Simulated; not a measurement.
**C2H8BN (SMILES BN(C)C): PBE/cc-pVDZ**

What is the electronic atomisation energy of C2H8BN at PBE/cc-pVDZ? 

The calculation is run with an electronic-structure code.

76 further runs of the same task are left out: 76 set aside as unsound or not needed.

**1. The molecule**

C2H8BN: 12 atoms, total charge 0, spin state singlet. As SMILES, `BN(C)C`. The shape is that of a PBE0-D4/def2-TZVP optimisation.

Bond lengths: B1–N2 1.385 Å, N2–C3 1.445 Å, N2–C4 1.445 Å, B1–H5 1.198 Å, B1–H6 1.198 Å, C3–H7 1.096 Å, C3–H8 1.088 Å, C3–H9 1.096 Å, C4–H10 1.096 Å, C4–H11 1.088 Å, C4–H12 1.096 Å. Some angles: B1–N2–C3 123.4°, B1–N2–C4 123.4°, C3–N2–C4 113.1°, N2–B1–H5 118.9°, N2–B1–H6 118.9°, N2–C3–H7 110.9°, N2–C3–H8 109.9°, N2–C3–H9 110.9°, N2–C4–H10 110.9°, N2–C4–H11 109.9°.

**2. A single-point energy at PBE/cc-pVDZ**

Input file run.yaml:

```yaml
crystal:
  periodic: [false, false, false]
  atoms:
    - {symbol: B, position_ang: [-0.114400, 1.570600, 0.019700]}
    - {symbol: N, position_ang: [-0.008500, 0.190000, 0.004900]}
    - {symbol: C, position_ang: [-0.578000, -0.663300, 1.022900]}
    - {symbol: C, position_ang: [0.682700, -0.544600, -1.030100]}
    - {symbol: H, position_ang: [0.389000, 2.200100, -0.866100]}
    - {symbol: H, position_ang: [-0.706400, 2.097000, 0.918000]}
    - {symbol: H, position_ang: [-1.301000, -1.362400, 0.586800]}
    - {symbol: H, position_ang: [-1.083500, -0.057600, 1.772800]}
    - {symbol: H, position_ang: [0.201000, -1.257500, 1.514800]}
    - {symbol: H, position_ang: [0.002400, -1.239300, -1.536500]}
    - {symbol: H, position_ang: [1.089600, 0.147000, -1.765500]}
    - {symbol: H, position_ang: [1.504000, -1.135200, -0.607700]}
basis:
  gaussian:
    orbitals: cc-pVDZ
output: {orbitals: {seedname: orbitals}}
hamiltonian:
  xc: {name: PBE}
accuracy: high
```

Run with:

```sh
$ dft run run.yaml --threads 1 --pin off --max-ram 3480MiB --events-out events.jsonl --progress --plain --runs-dir runs
```

Output:

```text
Warning: RAYON_NUM_THREADS=1 ignored (pool sized by the plan → 1); use --threads N
Functional definition: PBE
  name "PBE"
  parameter kappa = 0.804
  parameter beta = 0.06672455060314922
  exchange = pbe_x(kappa = kappa, mu = beta*pi^2/3)
  correlation = pbe_c(beta = beta)
2404 factors; integrals over basis functions are off by at most 3.4e-9 eV
mean field evaluation 1: about -4356.4243 eV, gradient 5.8e1 eV
mean field evaluation 2: about -4338.2096 eV, gradient 1.0e2 eV
mean field evaluation 4: about -4365.0707 eV, gradient 5.0e0 eV
mean field evaluation 8: about -4365.1187 eV, gradient 1.0e-1 eV
mean field evaluation 16: about -4365.1187 eV, gradient 2.1e-6 eV
mean field -4365.11869129 eV, -160.4151531211 hartree, gradient 3.6e-8 eV, S^2 0.000000; 0 other end points of the search recorded, 0 dependent functions left out
reference -4365.11869484 eV, -160.4151532517 hartree; 16, 16 occupied and 80, 80 virtual orbitals, 2404 factors
Total energy: -4365.11869484 eV, -160.4151532517 hartree
```

Run time: 6.6 s. Hardware: 1 thread of Intel Xeon Platinum 8375C at 2.90GHz (Ice Lake), shared host; peak memory 0.31 GiB.

**3. The B atom**

Input file molecule.yaml:

```yaml
crystal:
  periodic: [false, false, false]
  atoms:
    - {symbol: B, position_ang: [0.000000, 0.000000, 0.000000]}
basis:
  gaussian: {orbitals: cc-pVDZ}
magnetization: {spin_polarized: true, initial_magnetization: 1}
hamiltonian: {xc: pbe}
accuracy: high
```

Run with:

```sh
$ dft run molecule.yaml --threads 1 --pin off --max-ram 3480MiB --events-out events.jsonl --progress --plain --runs-dir runs
```

Output:

```text
Warning: RAYON_NUM_THREADS=1 ignored (pool sized by the plan → 1); use --threads N
Functional definition: PBE
  name "PBE"
  parameter kappa = 0.804
  parameter beta = 0.06672455060314922
  exchange = pbe_x(kappa = kappa, mu = beta*pi^2/3)
  correlation = pbe_c(beta = beta)
96 factors; integrals over basis functions are off by at most 9.6e-10 eV
mean field evaluation 1: about -669.5256 eV, gradient 2.6e0 eV
mean field evaluation 2: about -669.5888 eV, gradient 8.2e-1 eV
mean field evaluation 4: about -669.5959 eV, gradient 1.8e-1 eV
mean field evaluation 8: about -669.5963 eV, gradient 1.6e-4 eV
mean field evaluation 16: about -669.5962 eV, gradient 7.5e-2 eV
mean field evaluation 32: about -669.5963 eV, gradient 3.7e-5 eV
mean field -669.59628040 eV, -24.6072094360 hartree, gradient 1.4e-10 eV, S^2 0.752587; 6 other end points of the search recorded, 0 dependent functions left out
reference -669.59628246 eV, -24.6072095116 hartree; 3, 2 occupied and 11, 12 virtual orbitals, 96 factors
Total energy: -669.59628246 eV, -24.6072095116 hartree
```

Wall time 0.81 s (1 thread of Intel Xeon Platinum 8375C at 2.90GHz (Ice Lake), shared host).

**4. The C atom, same level**

Input file run.yaml:

```yaml
crystal:
  periodic: [false, false, false]
  atoms:
    - {symbol: C, position_ang: [0.000000, 0.000000, 0.000000]}
basis:
  gaussian:
    orbitals: cc-pVDZ
magnetization:
  spin_polarized: true
  initial_magnetization: 2
hamiltonian:
  xc: {name: PBE}
accuracy: high
```

Run with:

```sh
$ dft run run.yaml --threads 1 --pin off --max-ram 3480MiB --events-out events.jsonl --progress --plain --runs-dir runs
```

Output:

```text
Warning: RAYON_NUM_THREADS=1 ignored (pool sized by the plan → 1); use --threads N
Functional definition: PBE
  name "PBE"
  parameter kappa = 0.804
  parameter beta = 0.06672455060314922
  exchange = pbe_x(kappa = kappa, mu = beta*pi^2/3)
  correlation = pbe_c(beta = beta)
96 factors; integrals over basis functions are off by at most 2.2e-9 eV
mean field evaluation 1: about -1028.1209 eV, gradient 4.7e0 eV
mean field evaluation 2: about -1028.2326 eV, gradient 2.5e0 eV
mean field evaluation 4: about -1028.2788 eV, gradient 2.2e-1 eV
mean field evaluation 8: about -1028.2785 eV, gradient 3.2e-5 eV
mean field evaluation 16: about -1028.1665 eV, gradient 4.1e0 eV
mean field evaluation 32: about -1028.2788 eV, gradient 6.0e-2 eV
mean field -1028.27851290 eV, -37.7885383569 hartree, gradient 1.1e-9 eV, S^2 2.001967; 2 other end points of the search recorded, 0 dependent functions left out
reference -1028.27851463 eV, -37.7885384204 hartree; 4, 2 occupied and 10, 12 virtual orbitals, 96 factors
Total energy: -1028.27851463 eV, -37.7885384204 hartree
```

It took 0.58 s on 1 thread of Intel Xeon Platinum 8375C at 2.90GHz (Ice Lake), shared host.

**5. The H atom, same level**

Input file input.yaml:

```yaml
crystal:
  periodic: [false, false, false]
  atoms:
    - {symbol: H, position_ang: [0.000000, 0.000000, 0.000000]}
basis:
  gaussian:
    orbitals: cc-pVDZ
magnetization:
  spin_polarized: true
  initial_magnetization: 1
hamiltonian:
  xc: {name: PBE}
accuracy: high
```

Run the same way, it converges to -0.49863 Eh (log not shown).

**6. The N atom at the same level**

Input file job.yaml:

```yaml
crystal:
  periodic: [false, false, false]
  atoms:
    - {symbol: "N", position_ang: [0.000000, 0.000000, 0.000000]}
basis:
  gaussian: {orbitals: cc-pVDZ}
magnetization: {spin_polarized: true, initial_magnetization: 3}
hamiltonian: {xc: {name: PBE}}
accuracy: high
```

Run with:

```sh
$ dft run job.yaml --threads 1 --pin off --max-ram 3480MiB --events-out events.jsonl --progress --plain --runs-dir runs
```

Output:

```text
Warning: RAYON_NUM_THREADS=1 ignored (pool sized by the plan → 1); use --threads N
Functional definition: PBE
  name "PBE"
  parameter kappa = 0.804
  parameter beta = 0.06672455060314922
  exchange = pbe_x(kappa = kappa, mu = beta*pi^2/3)
  correlation = pbe_c(beta = beta)
96 factors; integrals over basis functions are off by at most 2.2e-9 eV
mean field evaluation 1: about -1483.2883 eV, gradient 6.3e0 eV
mean field evaluation 2: about -1483.3814 eV, gradient 4.7e0 eV
mean field evaluation 4: about -1483.4889 eV, gradient 1.1e-2 eV
mean field evaluation 8: about -1483.4880 eV, gradient 3.0e-5 eV
mean field -1483.48804930 eV, -54.5171802673 hartree, gradient 8.6e-9 eV, S^2 3.751309; 0 other end points of the search recorded, 0 dependent functions left out
reference -1483.48805063 eV, -54.5171803162 hartree; 5, 2 occupied and 9, 12 virtual orbitals, 96 factors
Total energy: -1483.48805063 eV, -54.5171803162 hartree
```

Wall time 0.22 s (1 thread of Intel Xeon Platinum 8375C at 2.90GHz (Ice Lake), shared host).

**7. Results**

At PBE/cc-pVDZ:

```
                     quantity          value
       molecule: total energy  -160.41515 Eh
        molecule: HOMO energy       -6.09 eV
        molecule: LUMO energy       -0.47 eV
      molecule: HOMO–LUMO gap        5.62 eV
         B atom: total energy   -24.60721 Eh
                 B atom: ⟨S²⟩          0.753
         C atom: total energy   -37.78854 Eh
                 C atom: ⟨S²⟩          2.002
         H atom: total energy    -0.49863 Eh
                 H atom: ⟨S²⟩          0.750
         N atom: total energy   -54.51718 Eh
                 N atom: ⟨S²⟩          3.751
electronic atomisation energy      46.930 eV
```

Taking the molecule apart into free atoms costs 46.93 eV (4528 kJ/mol), before zero-point energy and without spin-orbit coupling.
